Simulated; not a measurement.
# Ti2C: a trial structure relaxed

Aim: relax Ti2C from this start, anti-beta-cristobalite type (Fd-3m, No. 227), and see where it ends.

Program: an electronic-structure code. Level of theory: DFT r2SCAN, scalar-relativistic, plane waves, PAW. These are calculated values, not measurements.

## Step 1: Starting point

Symmetry: Fd-3m, No. 227, cubic system. The conventional cell has a = 7.197 Å, b = 7.197 Å, c = 7.197 Å, α = 90.00°, β = 90.00°, γ = 90.00°. Around Ti (site symmetry -3m) lie 2 C at 1.56 Å. C (site symmetry -43m) is surrounded by 4 Ti at 1.56 Å.

Coordinates:

```cif
data_structure
_symmetry_space_group_name_H-M 'P 1'
_symmetry_Int_Tables_number 1
_cell_length_a 5.0889
_cell_length_b 5.0889
_cell_length_c 5.0889
_cell_angle_alpha 60.000
_cell_angle_beta 60.000
_cell_angle_gamma 60.000
_cell_volume 93.19
loop_
_atom_site_label
_atom_site_type_symbol
_atom_site_fract_x
_atom_site_fract_y
_atom_site_fract_z
_atom_site_occupancy
Ti1 Ti 0.62500 0.62500 0.62500 1
Ti2 Ti 0.12500 0.62500 0.62500 1
Ti3 Ti 0.62500 0.62500 0.12500 1
Ti4 Ti 0.62500 0.12500 0.62500 1
C1 C 0.50000 0.50000 0.50000 1
C2 C 0.75000 0.75000 0.75000 1
```

## Step 2: Probe: one point at the start

Input file input.yaml:

```yaml
crystal:
  lattice:
    - [0.0, 3.5983866885, 3.5983866885]
    - [3.5983866885, 0.0, 3.5983866885]
    - [3.5983866885, 3.5983866885, 0.0]
  atoms:
    - { symbol: Ti, position: [0.625, 0.625, 0.625] }
    - { symbol: Ti, position: [0.125, 0.625, 0.625] }
    - { symbol: Ti, position: [0.625, 0.625, 0.125] }
    - { symbol: Ti, position: [0.625, 0.125, 0.625] }
    - { symbol: C, position: [0.5, 0.5, 0.5] }
    - { symbol: C, position: [0.75, 0.75, 0.75] }
basis:
  ecutwfc: 500
kpoints:
  mp_grid: { grid: [4, 4, 4] }
hamiltonian:
  xc: r2scan
scf:
  occupations: { method: gaussian, width: 0.1 }
  lower_state_search: "off"
output:
  forces: true
  stress: true
  eigenvalues: true
```

On the command line:

```
$ dft run input.yaml --threads 1 --pin off --max-ram 2560MiB --backend cpu --events-out ev --progress --plain --runs-dir out
```

Standard output, shortened:

```text
Warning: RAYON_NUM_THREADS=1 ignored (pool sized by the plan → 1); use --threads N
[...]
Pseudopotentials: kind: paw
Pseudopotential: Ti, paw, valence charge 12, recommended cutoff 500 eV (meta_gga), Ti.paw
Pseudopotential: C, paw, valence charge 4, recommended cutoff 500 eV (meta_gga), C.paw
Functional definition: r2SCAN
[...]
Crystal: 6 atoms, lattice volume = 93.187 Å³
Basis set: ecut = 500 eV, 2421 PW (Γ), exchange–correlation on 160×160×160 points (64 copies of the dense FFT grid, shifted against one another)
Bands: 34, of which v1, the nominal top of the filled ones, is band 28 counted from 1 (27 counted from 0)
Symmetry: 48 space group operations
[...]
SCF converged after 8 iterations
Free energy (F): -10490.031231 eV
[...]
E sigma→0 (E₀):  -10489.994622 eV
Entropy (-TS):   -0.073218 eV (-12.203 meV/atom)
Fermi energy:    10.304352 eV
[...]
--- Forces (eV/Å), atoms counted from 1 ---
  atom   1  Ti     0.00000000    -0.00000000     0.00000000
  atom   2  Ti     0.00000000    -0.00000000     0.00000000
  atom   3  Ti     0.00000000    -0.00000000     0.00000000
  atom   4  Ti     0.00000000    -0.00000000     0.00000000
  atom   5  C      0.00000000     0.00000000     0.00000000
  atom   6  C      0.00000000     0.00000000    -0.00000000
[...]
--- Stress (GPa, compression-positive) ---
      131.486720      -0.000000      -0.000000
       -0.000000     131.486720       0.000000
       -0.000000       0.000000     131.486720
  P = ⅓ Tr σ = 131.4867 GPa (1314.867 kbar)
--- Band table (eV; the first three rows and the last of 8) ---
[...]
```

It took 13 s on 1 thread of Intel Xeon Platinum 8259CL at 2.50GHz (Skylake/Cascade Lake), shared host; peak memory 0.68 GiB.

The probe gives pressure 131.5 GPa, largest force 0.00 eV/Å, gap on this mesh none (metal). With stress or forces this large, a rough relaxation on a coarse mesh goes ahead of the careful one.

(Continued in part 2 of 3.)
